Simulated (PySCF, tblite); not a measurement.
# C₃H₉BF₃PSi: geometry, infrared bands and NMR shifts

Aim: predict the infrared bands and NMR shifts of C₃H₉BF₃PSi (`[BH3-][P@@H+]1[C@H]([SiH3])[C@H]1C(F)(F)F`).

The runs use tblite 0.8.0 and PySCF 2.14.0, with density-fitted response routines of our own; the level of theory stands in each step. All values are computed, except where a source is named. Atoms are numbered from 0 throughout.

## 1. The molecule as given

18 atoms, charge 0, multiplicity 1; geometry from: force field or distance geometry start.

Bonds of the start (Å): B0–P1 1.91, P1–C2 1.84, C2–Si3 1.88, C2–C4 1.46, C4–C5 1.54, C5–F6 1.38, C5–F7 1.39, C5–F8 1.38, C4–P1 1.86, B0–H9 1.18, B0–H10 1.19, B0–H11 1.19, P1–H12 1.39, C2–H13 1.12, Si3–H14 1.48, Si3–H15 1.48, Si3–H16 1.46, C4–H17 1.10.

## 2. Optimising the geometry with GFN2-xTB

The job: settings as JSON, then the geometry in Å.

```
{"job": {"kind": "relax", "xc": "GFN2-xTB", "basis": "xTB"}, "charge": 0, "multiplicity": 1}
B      2.330100     0.285400    -0.285400
P      0.632800    -0.168300    -1.040600
C     -0.910400     0.501800    -0.285500
Si    -0.637700     2.058200     0.730100
C     -0.488700    -0.748500     0.331300
C     -1.313000    -1.996200    -0.028200
F     -2.400600    -2.061100     0.813500
F     -0.518000    -3.112300     0.174600
F     -1.750400    -1.991100    -1.336100
H      3.180900    -0.266700    -0.884600
H      2.361900    -0.046500     0.856400
H      2.475700     1.463000    -0.359000
H      0.566700    -1.080200    -2.093800
H     -1.779700     0.468900    -0.987400
H      0.490700     1.870800     1.661600
H     -1.850700     2.337800     1.533600
H     -0.352700     3.185000    -0.153400
H     -0.045500    -0.693800     1.341400
```

The run is started by

```sh
> OMP_NUM_THREADS=1 python probes_run.py task.json out
```

One launch serves the whole session: the jobs run in the order shown.

**Question.** This job is followed by: GFN2-xTB harmonic vibrations, gas phase; GIAO PBE0/pcSseg-1 NMR shielding, non-relativistic, gas phase. Predict these results of the whole session: strongest single infrared mode (GFN2-xTB); zero-point energy (GFN2-xTB); 13C shifts against TMS (PBE0/pcSseg-1); 1H shifts against TMS (PBE0/pcSseg-1, means over atoms taken as alike); 11B shifts against BF3·OEt2 (PBE0/pcSseg-1); 31P shifts against H3PO4 (PBE0/pcSseg-1); 29Si shifts against TMS (PBE0/pcSseg-1); 19F shifts against CFCl3 (PBE0/pcSseg-1, means over atoms taken as alike).

**Answer**, as computed:

```
                                                                 quantity                             value
                                strongest single infrared mode (GFN2-xTB)              782 cm⁻¹, 307 km/mol
                                             zero-point energy (GFN2-xTB)                     68.8 kcal/mol
                                   13C shifts against TMS (PBE0/pcSseg-1)              134.8, 27.5, 5.4 ppm
   1H shifts against TMS (PBE0/pcSseg-1, means over atoms taken as alike)  4.18, 3.19, 1.88, 1.15, 1.06 ppm
                              11B shifts against BF3·OEt2 (PBE0/pcSseg-1)                         -51.5 ppm
                                 31P shifts against H3PO4 (PBE0/pcSseg-1)                        -191.2 ppm
                                  29Si shifts against TMS (PBE0/pcSseg-1)                         -69.0 ppm
19F shifts against CFCl3 (PBE0/pcSseg-1, means over atoms taken as alike)                         -79.8 ppm
```

**Reading.** Relaxing lowered the energy by 0.704 eV in 105 steps; the close pair that moved most is C2–C4, from 1.457 to 1.524 Å. All 48 modes are real, so the xTB geometry is a minimum. The strongest single mode, at 782 cm⁻¹, is carried by H15, H14, H16. GFN2-xTB is a fitted tight-binding method: band positions and strengths are rough. Its intensities can rank the bands wrongly. At PBE0/pcSseg-1: The largest span, 430 ppm, is at P1, where the paramagnetic term is -459 ppm.

Run time: one of the runs behind this, the PBE0/pcSseg-1 NMR shielding run (18 atoms in its input), needed 2 min of wall time on one thread (processor not recorded).
